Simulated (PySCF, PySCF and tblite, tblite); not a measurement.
# C₅H₉BO₂: a scan of ring puckering, part 3 of 4

PySCF and tblite. Atoms count from 0. The steps go on from the part before.

## 15. Shieldings, coordinate held at 25.8: PBE0/pcSseg-1

Job settings and geometry (Å):

```
{"job": {"kind": "nmr", "xc": "PBE0", "basis": "pcSseg-1", "every": 1, "pop": false}, "charge": 0, "multiplicity": 1}
O      2.498369     0.712234     0.184502
B      1.861354    -0.307816    -0.441278
O      2.284379    -0.840947    -1.613177
C      0.544818    -0.916686     0.227534
C     -0.556609     0.124618     0.432016
C     -1.959465    -0.329145     0.762141
C     -2.491780     0.641965     0.018018
C     -1.268413     0.723307    -0.854149
H      3.280985     1.066526    -0.240258
H      3.073500    -0.469954    -2.011282
H      0.789421    -1.337699     1.205042
H      0.158151    -1.730994    -0.385367
H     -0.210117     0.916939     1.089006
H     -2.329264    -0.935140     1.572055
H     -3.500099     0.975527    -0.162948
H     -0.927749     1.700879    -1.203307
H     -1.276699     0.017489    -1.675274
```

Output:

```text
coarse grid: 14272 points
cycle   1  E = -370.5860546119  dE =  1.234e+00  |g| = 9.031e-01  |ddm| = 3.622e+00
cycle   2  E = -370.4899546911  dE =  9.610e-02  |g| = 1.180e+00  |ddm| = 1.486e+00
cycle   3  E = -370.7420616298  dE = -2.521e-01  |g| = 7.226e-02  |ddm| = 8.622e-01
cycle   4  E = -370.7429601690  dE = -8.985e-04  |g| = 3.100e-02  |ddm| = 7.426e-02
cycle   5  E = -370.7431762784  dE = -2.161e-04  |g| = 7.693e-03  |ddm| = 2.997e-02
cycle   6  E = -370.7431863481  dE = -1.007e-05  |g| = 4.004e-03  |ddm| = 8.964e-03
cycle   7  E = -370.7431902967  dE = -3.949e-06  |g| = 6.902e-04  |ddm| = 3.817e-03
final grid: 138016 points
cycle   8  E = -370.8100339596  dE = -4.479e-05  |g| = 1.004e-02  |ddm| = 3.117e-02
cycle   9  E = -370.8100190427  dE =  1.492e-05  |g| = 1.322e-02  |ddm| = 2.073e-02
cycle  10  E = -370.8100569413  dE = -3.790e-05  |g| = 1.131e-03  |ddm| = 1.155e-02
cycle  11  E = -370.8100572110  dE = -2.697e-07  |g| = 3.592e-04  |ddm| = 1.151e-03
cycle  12  E = -370.8100572379  dE = -2.688e-08  |g| = 1.586e-04  |ddm| = 4.106e-04
cycle  13  E = -370.8100572437  dE = -5.835e-09  |g| = 2.303e-05  |ddm| = 1.401e-04
cycle  14  E = -370.8100572438  dE = -1.014e-10  |g| = 7.633e-06  |ddm| = 3.098e-05
converged SCF energy = -370.8100572438

GIAO shielding tensors (ppm)
atom      isotropic    diamagn.    paramagn.     s11        s22        s33       span
  0 O      216.955     386.524    -169.569    129.289    258.096    263.481    134.192
  1 B       71.791     193.977    -122.186     53.963     68.496     92.913     38.949
  2 O      210.570     383.493    -172.923    125.941    246.685    259.085    133.145
  3 C      162.902     249.976     -87.074    147.263    162.277    179.166     31.903
  4 C      141.248     244.088    -102.839    121.701    137.465    164.579     42.878
  5 C       31.171     255.165    -223.994    -79.505     28.875    144.143    223.648
  6 C       39.772     259.059    -219.287    -79.093     39.968    158.440    237.533
  7 C      147.528     248.069    -100.541    128.481    152.690    161.412     32.931
  8 H       28.423      30.177      -1.754     23.075     23.361     38.832     15.757
  9 H       28.403      29.525      -1.122     23.106     23.225     38.879     15.773
 10 H       30.486      30.459       0.027     26.878     28.607     35.974      9.096
 11 H       30.960      31.763      -0.804     27.818     29.986     35.074      7.256
 12 H       28.466      31.829      -3.363     23.553     28.917     32.928      9.376
 13 H       25.194      31.742      -6.548     23.777     25.028     26.777      2.999
 14 H       25.198      31.929      -6.731     23.738     24.498     27.357      3.619
 15 H       29.307      30.830      -1.523     25.431     27.840     34.650      9.219
 16 H       29.472      31.480      -2.008     27.612     28.174     32.629      5.017
```

It took 20 s on 1 thread of Arm Neoverse V2, shared host; peak memory 0.84 GiB.

Key values: HOMO -6.74 eV, LUMO 0.10 eV; dipole 2.69 D.

## 16. Couplings, coordinate held at -31.8: B3LYP/6-31G*+pcJ-1

Job settings and geometry (Å):

```
{"job": {"kind": "j", "xc": "B3LYP", "basis": {"default": "6-31G*", "H": "pcJ-1"}, "nuclei": ["H"], "every": 2, "pop": false}, "charge": 0, "multiplicity": 1}
O      2.504570     0.562202     0.117647
B      1.773640    -0.400498    -0.494432
O      2.157140    -1.007050    -1.643229
C      0.390860    -0.842056     0.176243
C     -0.478817     0.352528     0.537751
C     -1.888767     0.039378     0.967000
C     -2.274345    -0.054557    -0.310504
C     -1.261824     0.982895    -0.718563
H      3.327537     0.824809    -0.296786
H      2.990476    -0.734308    -2.030857
H      0.597971    -1.396714     1.094711
H     -0.163323    -1.510716    -0.482284
H      0.102755     1.060539     1.137971
H     -2.253784    -0.401955     1.881071
H     -3.200713    -0.340437    -0.784073
H     -1.581996     2.001384    -0.543164
H     -0.768958     0.895538    -1.690167
```

Output:

```text
coarse grid: 14272 points
cycle   1  E = -371.1363768758  dE =  1.238e+00  |g| = 9.970e-01  |ddm| = 3.605e+00
cycle   2  E = -370.9661232751  dE =  1.703e-01  |g| = 1.380e+00  |ddm| = 1.921e+00
cycle   3  E = -371.3358034190  dE = -3.697e-01  |g| = 7.899e-02  |ddm| = 1.147e+00
cycle   4  E = -371.3369117792  dE = -1.108e-03  |g| = 3.664e-02  |ddm| = 9.223e-02
cycle   5  E = -371.3372319257  dE = -3.201e-04  |g| = 7.661e-03  |ddm| = 3.998e-02
cycle   6  E = -371.3372426798  dE = -1.075e-05  |g| = 3.741e-03  |ddm| = 1.051e-02
cycle   7  E = -371.3372460660  dE = -3.386e-06  |g| = 1.069e-03  |ddm| = 3.899e-03
final grid: 138016 points
cycle   8  E = -371.2726925369  dE = -4.981e-05  |g| = 7.795e-03  |ddm| = 3.369e-02
cycle   9  E = -371.2726795979  dE =  1.294e-05  |g| = 1.057e-02  |ddm| = 1.930e-02
cycle  10  E = -371.2727077256  dE = -2.813e-05  |g| = 1.815e-03  |ddm| = 1.132e-02
cycle  11  E = -371.2727085615  dE = -8.359e-07  |g| = 3.504e-04  |ddm| = 1.802e-03
cycle  12  E = -371.2727085904  dE = -2.883e-08  |g| = 1.167e-04  |ddm| = 4.574e-04
cycle  13  E = -371.2727085936  dE = -3.203e-09  |g| = 2.552e-05  |ddm| = 1.163e-04
cycle  14  E = -371.2727085937  dE = -1.527e-10  |g| = 5.227e-06  |ddm| = 2.664e-05
converged SCF energy = -371.2727085937

Indirect spin-spin couplings (Hz)
  i      j    bonds     total        FC       PSO       DSO        SD
  8 H    9 H    4      0.574     0.104    -1.542     2.011         -
  8 H   10 H    4     -1.526    -0.820     1.458    -2.165         -
  8 H   11 H    4      1.914     2.670     1.429    -2.185         -
  8 H   12 H    5     -0.452     0.018     1.009    -1.479         -
  8 H   13 H    6     -0.385    -0.008     0.836    -1.213         -
  8 H   14 H    7     -0.331     0.022     0.770    -1.122         -
  8 H   15 H    6     -0.265     0.005     0.596    -0.866         -
  8 H   16 H    6     -0.202    -0.003     0.364    -0.563         -
  9 H   10 H    4     -0.630     0.069     1.391    -2.091         -
  9 H   11 H    4     -0.260     0.508     1.542    -2.310         -
  9 H   12 H    5     -0.474    -0.044     0.833    -1.263         -
  9 H   13 H    6     -0.342     0.023     0.788    -1.152         -
  9 H   14 H    7     -0.360    -0.053     0.679    -0.986         -
  9 H   15 H    6     -0.260     0.044     0.661    -0.964         -
  9 H   16 H    6     -0.153     0.001     0.254    -0.407         -
 10 H   11 H    2    -15.640   -15.534     1.619    -1.725         -
 10 H   12 H    3      2.772     2.748     0.226    -0.203         -
 10 H   13 H    4      0.266     0.177    -0.215     0.304         -
 10 H   15 H    4      1.477     1.978     1.238    -1.739         -
 10 H   16 H    4     -0.789    -0.328     1.070    -1.531         -
 11 H   12 H    3     11.368    12.181     1.740    -2.553         -
 11 H   13 H    4     -0.295    -0.091     0.408    -0.612         -
 11 H   14 H    5      0.808     0.822     0.059    -0.074         -
 11 H   15 H    4     -0.677    -0.198     1.161    -1.640         -
 12 H   13 H    3     -0.196     0.112     0.836    -1.144         -
 12 H   14 H    4      7.973     8.772     1.526    -2.325         -
 12 H   15 H    3      3.747     3.641     0.021     0.084         -
 12 H   16 H    3     -0.074     0.323     0.957    -1.355         -
 13 H   14 H    3      3.067     3.832     0.840    -1.605         -
 13 H   15 H    4     -4.026    -3.399     1.138    -1.765         -
 13 H   16 H    4      6.798     7.611     1.559    -2.372         -
 14 H   15 H    3      0.972     1.476     1.000    -1.503         -
 14 H   16 H    3     -0.570    -0.203     0.885    -1.252         -
 15 H   16 H    2     -6.306    -5.871     1.973    -2.408         -
```

It took 29 s on 1 thread of Arm Neoverse V2, shared host; peak memory 0.9 GiB.

In short: HOMO -6.16 eV, LUMO 0.10 eV; dipole 2.67 D.

## 17. Couplings, coordinate held at -6.7: B3LYP/6-31G*+pcJ-1

Job settings and geometry (Å):

```
{"job": {"kind": "j", "xc": "B3LYP", "basis": {"default": "6-31G*", "H": "pcJ-1"}, "nuclei": ["H"], "every": 2, "pop": false}, "charge": 0, "multiplicity": 1}
O      2.521000     0.616813     0.154459
B      1.816658    -0.358073    -0.470373
O      2.206608    -0.926156    -1.637144
C      0.456793    -0.865171     0.199632
C     -0.516404     0.277576     0.487382
C     -1.896162    -0.141372     0.928122
C     -2.474290     0.229546    -0.209334
C     -1.230045     0.865351    -0.765248
H      3.327441     0.917119    -0.267079
H      3.023398    -0.616236    -2.031890
H      0.679703    -1.363825     1.145284
H     -0.033897    -1.598015    -0.441378
H     -0.026996     1.022717     1.118555
H     -2.233757    -0.655063     1.810687
H     -3.481715     0.201801    -0.585825
H     -1.258951     1.952960    -0.799192
H     -0.872566     0.480220    -1.719826
```

Output:

```text
coarse grid: 14272 points
cycle   1  E = -371.1669079999  dE =  1.228e+00  |g| = 1.004e+00  |ddm| = 3.638e+00
cycle   2  E = -370.9961657751  dE =  1.707e-01  |g| = 1.385e+00  |ddm| = 1.913e+00
cycle   3  E = -371.3700359782  dE = -3.739e-01  |g| = 8.285e-02  |ddm| = 1.136e+00
cycle   4  E = -371.3712840143  dE = -1.248e-03  |g| = 3.734e-02  |ddm| = 9.512e-02
cycle   5  E = -371.3716126762  dE = -3.287e-04  |g| = 8.902e-03  |ddm| = 3.788e-02
cycle   6  E = -371.3716282939  dE = -1.562e-05  |g| = 4.033e-03  |ddm| = 1.070e-02
cycle   7  E = -371.3716323691  dE = -4.075e-06  |g| = 9.255e-04  |ddm| = 3.958e-03
final grid: 138016 points
cycle   8  E = -371.3067001495  dE = -4.714e-05  |g| = 7.802e-03  |ddm| = 2.691e-02
cycle   9  E = -371.3066892549  dE =  1.089e-05  |g| = 1.023e-02  |ddm| = 1.717e-02
cycle  10  E = -371.3067157829  dE = -2.653e-05  |g| = 1.254e-03  |ddm| = 1.007e-02
cycle  11  E = -371.3067161665  dE = -3.836e-07  |g| = 3.353e-04  |ddm| = 1.291e-03
cycle  12  E = -371.3067161930  dE = -2.648e-08  |g| = 1.045e-04  |ddm| = 3.569e-04
cycle  13  E = -371.3067161956  dE = -2.628e-09  |g| = 2.037e-05  |ddm| = 1.032e-04
cycle  14  E = -371.3067161957  dE = -9.686e-11  |g| = 3.257e-06  |ddm| = 2.111e-05
converged SCF energy = -371.3067161957

Indirect spin-spin couplings (Hz)
  i      j    bonds     total        FC       PSO       DSO        SD
  8 H    9 H    4      0.562     0.095    -1.539     2.006         -
  8 H   10 H    4     -1.482    -0.768     1.469    -2.183         -
  8 H   11 H    4      1.988     2.747     1.435    -2.194         -
  8 H   12 H    5     -0.493    -0.047     0.955    -1.402         -
  8 H   13 H    6     -0.358     0.014     0.829    -1.200         -
  8 H   14 H    7     -0.362    -0.027     0.726    -1.061         -
  8 H   15 H    6     -0.180     0.030     0.449    -0.659         -
  8 H   16 H    6     -0.230     0.013     0.463    -0.707         -
  9 H   10 H    4     -0.345     0.363     1.401    -2.109         -
  9 H   12 H    5     -0.462    -0.034     0.840    -1.267         -
  9 H   13 H    6     -0.367    -0.007     0.786    -1.146         -
  9 H   14 H    7     -0.300     0.003     0.656    -0.959         -
  9 H   15 H    6     -0.227     0.024     0.533    -0.784         -
  9 H   16 H    6     -0.189    -0.004     0.329    -0.514         -
 10 H   11 H    2    -14.831   -14.724     1.684    -1.792         -
 10 H   12 H    3      3.235     3.166     0.173    -0.104         -
 10 H   14 H    5     -0.313     0.131     0.907    -1.351         -
 10 H   15 H    4      0.662     1.154     1.198    -1.690         -
 10 H   16 H    4     -0.154     0.275     1.045    -1.474         -
 11 H   12 H    3     12.893    13.692     1.760    -2.559         -
 11 H   13 H    4     -0.223    -0.108     0.302    -0.418         -
 11 H   14 H    5      0.265     0.480     0.385    -0.600         -
 11 H   15 H    4     -0.548    -0.100     1.060    -1.508         -
 11 H   16 H    4      0.340    -0.163    -1.012     1.516         -
 12 H   13 H    3      0.886     1.205     0.862    -1.181         -
 12 H   14 H    4      0.623     1.382     1.367    -2.126         -
 12 H   15 H    3      4.822     4.609    -0.135     0.348         -
 12 H   16 H    3      0.839     1.422     1.334    -1.917         -
 13 H   14 H    3      2.780     3.581     0.862    -1.663         -
 13 H   15 H    4     -3.419    -2.673     1.328    -2.074         -
 13 H   16 H    4      0.152     0.935     1.415    -2.198         -
 14 H   15 H    3      1.428     1.844     0.953    -1.370         -
 14 H   16 H    3      1.014     1.400     0.908    -1.294         -
 15 H   16 H    2    -14.079   -13.734     1.918    -2.263         -
```

Run time: 30 s. Hardware: 1 thread of Arm Neoverse V2, shared host; peak memory 0.9 GiB.

This run: HOMO -6.42 eV, LUMO 0.31 eV; dipole 2.85 D.

## 18. Couplings, coordinate held at 19.7: B3LYP/6-31G*+pcJ-1

Job settings and geometry (Å):

```
{"job": {"kind": "j", "xc": "B3LYP", "basis": {"default": "6-31G*", "H": "pcJ-1"}, "nuclei": ["H"], "every": 2, "pop": false}, "charge": 0, "multiplicity": 1}
O      2.485091     0.698803     0.183818
B      1.851785    -0.320371    -0.447241
O      2.277676    -0.848377    -1.620224
C      0.531038    -0.922191     0.219297
C     -0.546701     0.141147     0.433575
C     -1.944371    -0.290309     0.807918
C     -2.504894     0.586351    -0.023362
C     -1.249112     0.741526    -0.836968
H      3.266562     1.059695    -0.237218
H      3.066365    -0.472932    -2.015082
H      0.772762    -1.353897     1.192837
H      0.126153    -1.723907    -0.398603
H     -0.170263     0.926656     1.085104
H     -2.304347    -0.872973     1.637677
H     -3.519584     0.874795    -0.237032
H     -0.945983     1.744265    -1.144340
H     -1.202612     0.067119    -1.685228
```

Output:

```text
coarse grid: 14272 points
cycle   1  E = -371.1565874863  dE =  1.227e+00  |g| = 1.003e+00  |ddm| = 3.625e+00
cycle   2  E = -370.9873732509  dE =  1.692e-01  |g| = 1.383e+00  |ddm| = 1.927e+00
cycle   3  E = -371.3594909341  dE = -3.721e-01  |g| = 8.479e-02  |ddm| = 1.153e+00
cycle   4  E = -371.3608117679  dE = -1.321e-03  |g| = 3.764e-02  |ddm| = 9.688e-02
cycle   5  E = -371.3611413403  dE = -3.296e-04  |g| = 1.029e-02  |ddm| = 3.921e-02
cycle   6  E = -371.3611626371  dE = -2.130e-05  |g| = 4.677e-03  |ddm| = 1.218e-02
cycle   7  E = -371.3611682300  dE = -5.593e-06  |g| = 8.987e-04  |ddm| = 4.845e-03
final grid: 138016 points
cycle   8  E = -371.2967269870  dE = -4.937e-05  |g| = 7.616e-03  |ddm| = 2.581e-02
cycle   9  E = -371.2967174775  dE =  9.510e-06  |g| = 9.791e-03  |ddm| = 1.790e-02
cycle  10  E = -371.2967418804  dE = -2.440e-05  |g| = 1.279e-03  |ddm| = 1.061e-02
cycle  11  E = -371.2967422790  dE = -3.986e-07  |g| = 3.398e-04  |ddm| = 1.358e-03
cycle  12  E = -371.2967423061  dE = -2.701e-08  |g| = 1.167e-04  |ddm| = 3.755e-04
cycle  13  E = -371.2967423094  dE = -3.324e-09  |g| = 1.877e-05  |ddm| = 1.130e-04
cycle  14  E = -371.2967423094  dE = -7.037e-11  |g| = 6.276e-06  |ddm| = 2.070e-05
converged SCF energy = -371.2967423094

Indirect spin-spin couplings (Hz)
  i      j    bonds     total        FC       PSO       DSO        SD
  8 H    9 H    4      0.566     0.096    -1.545     2.016         -
  8 H   10 H    4     -1.418    -0.695     1.484    -2.206         -
  8 H   11 H    4      2.046     2.811     1.444    -2.209         -
  8 H   12 H    5     -0.482    -0.049     0.916    -1.348         -
  8 H   13 H    6     -0.365     0.008     0.828    -1.201         -
  8 H   14 H    7     -0.348    -0.035     0.687    -1.001         -
  8 H   16 H    6     -0.281     0.020     0.613    -0.914         -
  9 H   10 H    4     -0.171     0.545     1.411    -2.127         -
  9 H   12 H    5     -0.457    -0.032     0.838    -1.263         -
  9 H   13 H    6     -0.384    -0.030     0.783    -1.137         -
  9 H   14 H    7     -0.229     0.067     0.641    -0.937         -
  9 H   15 H    6     -0.163     0.008     0.335    -0.507         -
  9 H   16 H    6     -0.229    -0.006     0.442    -0.665         -
 10 H   11 H    2    -14.225   -14.117     1.752    -1.861         -
 10 H   12 H    3      3.784     3.691     0.094    -0.001         -
 10 H   14 H    5     -0.507    -0.063     0.938    -1.382         -
 10 H   15 H    4     -0.760    -0.293     1.113    -1.580         -
 10 H   16 H    4     -0.535    -0.138     0.979    -1.376         -
 11 H   12 H    3     13.274    14.072     1.755    -2.553         -
 11 H   13 H    4     -0.178    -0.129     0.208    -0.257         -
 11 H   15 H    4     -0.486    -0.138     0.828    -1.175         -
 11 H   16 H    4      0.324    -0.238    -1.158     1.720         -
 12 H   13 H    3      1.262     1.650     0.889    -1.276         -
 12 H   14 H    4     -4.515    -3.877     1.143    -1.781         -
 12 H   15 H    3      4.454     4.280    -0.067     0.241         -
 12 H   16 H    3      2.990     3.743     1.698    -2.450         -
 13 H   14 H    3      2.881     3.673     0.876    -1.669         -
 13 H   15 H    4      4.058     4.860     1.515    -2.317         -
 13 H   16 H    4     -4.839    -4.164     1.196    -1.872         -
 14 H   15 H    3      0.398     0.780     0.932    -1.314         -
 14 H   16 H    3      1.457     1.923     0.961    -1.427         -
 15 H   16 H    2    -11.433   -11.062     1.917    -2.288         -
```

Wall time 33 s (1 thread of Arm Neoverse V2, shared host); peak memory 0.9 GiB.

This run: HOMO -6.31 eV, LUMO 0.27 eV; dipole 2.73 D.

## 19. Couplings, coordinate held at -19.8: B3LYP/6-31G*+pcJ-1

Job settings and geometry (Å):

```
{"job": {"kind": "j", "xc": "B3LYP", "basis": {"default": "6-31G*", "H": "pcJ-1"}, "nuclei": ["H"], "every": 2, "pop": false}, "charge": 0, "multiplicity": 1}
O      2.520343     0.585590     0.128314
B      1.792440    -0.379398    -0.483908
O      2.173300    -0.978055    -1.637917
C      0.416961    -0.841871     0.187076
C     -0.499230     0.333226     0.514037
C     -1.887467    -0.055523     0.956650
C     -2.382530     0.060200    -0.274448
C     -1.240794     0.927072    -0.736110
H      3.338359     0.856306    -0.290967
H      3.001366    -0.699241    -2.032265
H      0.627908    -1.374111     1.117229
H     -0.110966    -1.536941    -0.465842
H      0.041375     1.057160     1.130090
H     -2.231158    -0.533299     1.857869
H     -3.350601    -0.116081    -0.712078
H     -1.449122     1.989032    -0.647331
H     -0.789401     0.717037    -1.707125
```

Output:

```text
coarse grid: 14272 points
cycle   1  E = -371.1565341738  dE =  1.234e+00  |g| = 1.001e+00  |ddm| = 3.615e+00
cycle   2  E = -370.9855130420  dE =  1.710e-01  |g| = 1.384e+00  |ddm| = 1.926e+00
cycle   3  E = -371.3584104480  dE = -3.729e-01  |g| = 8.062e-02  |ddm| = 1.150e+00
cycle   4  E = -371.3595729420  dE = -1.162e-03  |g| = 3.718e-02  |ddm| = 9.357e-02
cycle   5  E = -371.3598987138  dE = -3.258e-04  |g| = 8.690e-03  |ddm| = 3.989e-02
cycle   6  E = -371.3599130851  dE = -1.437e-05  |g| = 4.138e-03  |ddm| = 1.126e-02
cycle   7  E = -371.3599173767  dE = -4.292e-06  |g| = 9.660e-04  |ddm| = 4.067e-03
final grid: 138016 points
cycle   8  E = -371.2955313267  dE = -4.786e-05  |g| = 7.857e-03  |ddm| = 2.583e-02
cycle   9  E = -371.2955198919  dE =  1.143e-05  |g| = 1.036e-02  |ddm| = 1.828e-02
cycle  10  E = -371.2955471000  dE = -2.721e-05  |g| = 1.400e-03  |ddm| = 1.078e-02
cycle  11  E = -371.2955475814  dE = -4.814e-07  |g| = 3.575e-04  |ddm| = 1.432e-03
cycle  12  E = -371.2955476118  dE = -3.040e-08  |g| = 1.090e-04  |ddm| = 4.072e-04
cycle  13  E = -371.2955476146  dE = -2.829e-09  |g| = 2.262e-05  |ddm| = 1.092e-04
cycle  14  E = -371.2955476148  dE = -1.197e-10  |g| = 3.730e-06  |ddm| = 2.350e-05
converged SCF energy = -371.2955476148

Indirect spin-spin couplings (Hz)
  i      j    bonds     total        FC       PSO       DSO        SD
  8 H    9 H    4      0.564     0.101    -1.533     1.997         -
  8 H   10 H    4     -1.515    -0.806     1.458    -2.166         -
  8 H   11 H    4      1.943     2.700     1.429    -2.185         -
  8 H   12 H    5     -0.483    -0.024     0.982    -1.440         -
  8 H   13 H    6     -0.367     0.007     0.832    -1.206         -
  8 H   14 H    7     -0.347    -0.003     0.748    -1.092         -
  8 H   15 H    6     -0.221     0.028     0.543    -0.792         -
  8 H   16 H    6     -0.214     0.004     0.401    -0.619         -
  9 H   10 H    4     -0.499     0.205     1.397    -2.101         -
  9 H   11 H    4     -0.175     0.599     1.557    -2.331         -
  9 H   12 H    5     -0.470    -0.040     0.840    -1.270         -
  9 H   13 H    6     -0.353     0.010     0.788    -1.151         -
  9 H   14 H    7     -0.342    -0.037     0.668    -0.972         -
  9 H   15 H    6     -0.251     0.035     0.619    -0.906         -
  9 H   16 H    6     -0.168    -0.000     0.284    -0.451         -
 10 H   11 H    2    -15.280   -15.174     1.642    -1.749         -
 10 H   12 H    3      2.902     2.860     0.208    -0.166         -
 10 H   14 H    5     -0.209     0.216     0.883    -1.308         -
 10 H   15 H    4      1.437     1.938     1.233    -1.734         -
 10 H   16 H    4     -0.340     0.109     1.069    -1.518         -
 11 H   12 H    3     11.992    12.800     1.751    -2.559         -
 11 H   13 H    4     -0.264    -0.103     0.356    -0.517         -
 11 H   14 H    5      0.460     0.572     0.213    -0.325         -
 11 H   15 H    4     -0.562    -0.089     1.132    -1.605         -
 11 H   16 H    4      0.281    -0.131    -0.805     1.217         -
 12 H   13 H    3      0.428     0.736     0.850    -1.158         -
 12 H   14 H    4      4.732     5.517     1.464    -2.249         -
 12 H   15 H    3      4.478     4.317    -0.057     0.218         -
 12 H   16 H    3      0.277     0.758     1.127    -1.608         -
 13 H   14 H    3      2.873     3.659     0.859    -1.645         -
 13 H   15 H    4     -4.837    -4.150     1.226    -1.913         -
 13 H   16 H    4      4.136     4.940     1.506    -2.310         -
 14 H   15 H    3      1.455     1.908     0.967    -1.421         -
 14 H   16 H    3      0.332     0.702     0.895    -1.265         -
 15 H   16 H    2    -11.335   -10.955     1.932    -2.312         -
```

Wall time 34 s (1 thread of Arm Neoverse V2, shared host); peak memory 0.9 GiB.

Key values: HOMO -6.33 eV, LUMO 0.32 eV; dipole 2.77 D.

[end of part 3 of 4]
